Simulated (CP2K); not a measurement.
# GFN2-xTB run of C3H4AlF (SMILES C#[C][Al]([CH3])[F])

Aim: the vertical ionisation energy of C3H4AlF at GFN2-xTB, from 2 runs. 

The results are computed with CP2K 2026.2.

4 further runs of the same task are left out: 2 that didn't finish, 2 set aside as unsound or not needed.

## (1) Starting point

C3H4AlF: 9 atoms, total charge 0, spin state singlet. As SMILES, `C#[C][Al]([CH3])[F]`. Geometry: relaxed at PBE0-D4/def2-TZVP.

Bond lengths: C1–C2 1.210 Å, C2–Al3 1.900 Å, Al3–C4 1.931 Å, Al3–F5 1.650 Å, C1–H6 1.067 Å, C4–H7 1.094 Å, C4–H8 1.094 Å, C4–H9 1.092 Å. Some angles: C1–C2–Al3 177.8°, C2–Al3–C4 124.6°, C2–Al3–F5 116.1°, C4–Al3–F5 119.2°, C2–C1–H6 179.6°, Al3–C4–H7 110.8°, Al3–C4–H8 110.9°, Al3–C4–H9 112.0°, H7–C4–H8 106.6°, H7–C4–H9 108.1°.

## (2) A single-point energy at GFN2-xTB

The input, qs.inp:

```
&GLOBAL
   PROJECT_NAME qs
   RUN_TYPE ENERGY
   PRINT_LEVEL MEDIUM
&END GLOBAL

&FORCE_EVAL
   METHOD QS
   &DFT
      CHARGE 0
      MULTIPLICITY 1
      &QS
         METHOD XTB
         EPS_DEFAULT 1.0E-10
         &XTB
            GFN_TYPE TBLITE
            &TBLITE
               METHOD GFN2
            &END TBLITE
            CHECK_ATOMIC_CHARGES F
         &END XTB
      &END QS
      &POISSON
         PERIODIC NONE
         POISSON_SOLVER ANALYTIC
      &END POISSON
      &SCF
         SCF_GUESS ATOMIC
         EPS_SCF 1.0E-06
         MAX_SCF 150
         ADDED_MOS 8
         &DIAGONALIZATION
            ALGORITHM STANDARD
         &END DIAGONALIZATION
         &MIXING
            METHOD DIRECT_P_MIXING
            ALPHA 0.4
         &END MIXING
         &SMEAR ON
            METHOD FERMI_DIRAC
            ELECTRONIC_TEMPERATURE [K] 300
         &END SMEAR
      &END SCF
      &PRINT
         &MOMENTS
            PERIODIC F
            REFERENCE COM
            MAX_MOMENT 1
         &END MOMENTS
         &MO ON
            ENERGIES T
            OCCUPATION_NUMBERS T
            NDIGITS 6
            &EACH
               QS_SCF 0
            &END EACH
            ADD_LAST NUMERIC
         &END MO
         &HIRSHFELD OFF
         &END HIRSHFELD
      &END PRINT
   &END DFT
   &SUBSYS
      &CELL
         ABC [angstrom] 10.4 14.2 11.2
         PERIODIC NONE
      &END CELL
      &COORD
         UNIT bohr
         C      0.4059132     5.2343524     0.6504437
         C      0.5773113     3.0827102    -0.1039349
         Al     0.7683626    -0.3369382    -1.1841024
         C     -0.8284559    -3.1411028     0.5179739
         F      2.4305657    -0.8698409    -3.7669801
         H      0.2630499     7.1359838     1.3046669
         H     -2.1913264    -4.0759503    -0.7248989
         H      0.5648391    -4.5727593     1.0501208
         H     -1.8228298    -2.5437603     2.2247746
      &END COORD
      &TOPOLOGY
         &CENTER_COORDINATES
         &END CENTER_COORDINATES
      &END TOPOLOGY
   &END SUBSYS
&END FORCE_EVAL
```

Command:

```sh
$ OMP_NUM_THREADS=1 cp2k.psmp qs.inp > qs.out
```

Log:

```text
CP2K| version string:                                       CP2K version 2026.2
[...]
 GLOBAL| Method name                                                        CP2K
[...]
 GLOBAL| Run type                                                         ENERGY
[...]
                             - Atoms:                                          9
[...]
                             - Spherical basis functions:                     29
[...]
 Number of electrons:                                                         26
[...]
  *** SCF run converged in    16 steps ***
[...]
  Fermi energy:                                                -0.25762382382652
[...]
 TB_DIPOLE| Moment [Debye]         -1.19575874      -0.51220017       1.65116897
 TB_DIPOLE| Derivative [a.u.]       0.00000000       0.00000000       0.00000000
[...]
 ENERGY| Total FORCE_EVAL ( QS ) energy [hartree]            -14.254220688901361
[...]
```

Run time: 0.28 s. Hardware: 1 thread of Arm Neoverse V1, shared host.

## (3) The doublet cation, same level

The input, gas.inp:

```
&FORCE_EVAL
  METHOD QUICKSTEP
  &DFT
    CHARGE 1
    MULTIPLICITY 2
    LSD T
    ! Quickstep
    &QS
      METHOD XTB
      EPS_DEFAULT 1.0E-10
      &XTB
        GFN_TYPE TBLITE
        &TBLITE
          METHOD GFN2
        &END TBLITE
        CHECK_ATOMIC_CHARGES F
      &END XTB
    &END QS
    ! cluster boundary conditions
    &POISSON
      PERIODIC NONE
      POISSON_SOLVER ANALYTIC
    &END POISSON
    ! self-consistent field
    &SCF
      SCF_GUESS ATOMIC
      EPS_SCF 1.0E-06
      MAX_SCF 150
      ADDED_MOS 8
      &DIAGONALIZATION
        ALGORITHM STANDARD
      &END DIAGONALIZATION
      &MIXING
        METHOD DIRECT_P_MIXING
        ALPHA 0.4
      &END MIXING
      &SMEAR ON
        METHOD FERMI_DIRAC
        ELECTRONIC_TEMPERATURE [K] 300
        FIXED_MAGNETIC_MOMENT 1.0
      &END SMEAR
    &END SCF
    ! extra output
    &PRINT
      &MOMENTS
        PERIODIC F
        REFERENCE COM
        MAX_MOMENT 1
      &END MOMENTS
      &MO ON
        ENERGIES T
        OCCUPATION_NUMBERS T
        NDIGITS 6
        &EACH
          QS_SCF 0
        &END EACH
        ADD_LAST NUMERIC
      &END MO
      &HIRSHFELD OFF
      &END HIRSHFELD
    &END PRINT
  &END DFT
  ! atoms, cell and kinds
  &SUBSYS
    ! box in angstrom
    &CELL
      ABC 10.4 14.2 11.2
      PERIODIC NONE
    &END CELL
    &COORD
      UNIT bohr
      C      0.4059132     5.2343524     0.6504437
      C      0.5773113     3.0827102    -0.1039349
      Al     0.7683626    -0.3369382    -1.1841024
      C     -0.8284559    -3.1411028     0.5179739
      F      2.4305657    -0.8698409    -3.7669801
      H      0.2630499     7.1359838     1.3046669
      H     -2.1913264    -4.0759503    -0.7248989
      H      0.5648391    -4.5727593     1.0501208
      H     -1.8228298    -2.5437603     2.2247746
    &END COORD
    &TOPOLOGY
      &CENTER_COORDINATES
      &END CENTER_COORDINATES
    &END TOPOLOGY
  &END SUBSYS
&END FORCE_EVAL

&GLOBAL
  PROJECT_NAME gas
  RUN_TYPE ENERGY
  PRINT_LEVEL MEDIUM
&END GLOBAL
```

Command:

```sh
$ OMP_NUM_THREADS=1 cp2k.psmp -i gas.inp -o gas.out
```

Log:

```text
CP2K| version string:                                       CP2K version 2026.2
[...]
 GLOBAL| Method name                                                        CP2K
[...]
 GLOBAL| Run type                                                         ENERGY
[...]
                             - Atoms:                                          9
[...]
                             - Spherical basis functions:                     29
[...]
 Number of electrons:                                                         13
[...]
  *** SCF run converged in    22 steps ***
[...]
  Fermi energy:                                                -0.56190568701005
[...]
 TB_DIPOLE| Moment [Debye]         -3.22136665      -0.84006814       4.56227184
 TB_DIPOLE| Derivative [a.u.]       0.00000000       0.00000000       0.00000000
[...]
 ENERGY| Total FORCE_EVAL ( QS ) energy [hartree]            -13.740327179666444
[...]
```

Run time: 0.34 s. Hardware: 1 thread of Arm Neoverse V1, shared host.

## (4) What came out

At GFN2-xTB:

| quantity | value |
| --- | --- |
| singlet C3H4AlF: total energy | -14.25422 Eh |
| singlet C3H4AlF: dipole moment (from atomic charges alone) | 2.10 D |
| singlet C3H4AlF: HOMO energy | -10.81 eV |
| singlet C3H4AlF: LUMO energy | -6.11 eV |
| singlet C3H4AlF: HOMO–LUMO gap | 4.69 eV |
| singlet C3H4AlF: dispersion energy | -9.96 kJ/mol |
| doublet cation: total energy | -13.74033 Eh |
| doublet cation: HOMO energy (highest over α and β) | -17.60 eV |
| doublet cation: LUMO energy (lowest over α and β) | -17.16 eV |
| doublet cation: dispersion energy | -8.43 kJ/mol |
| vertical ionisation energy (to the doublet cation) | 13.984 eV |

In words: The vertical ionisation energy comes to 13.98 eV (1349 kJ/mol). No empirical shift is applied, and without it xTB methods put this difference several eV too high. The dipole (singlet C3H4AlF) comes from point charges on the atoms alone, without atomic dipoles, so it is partial.
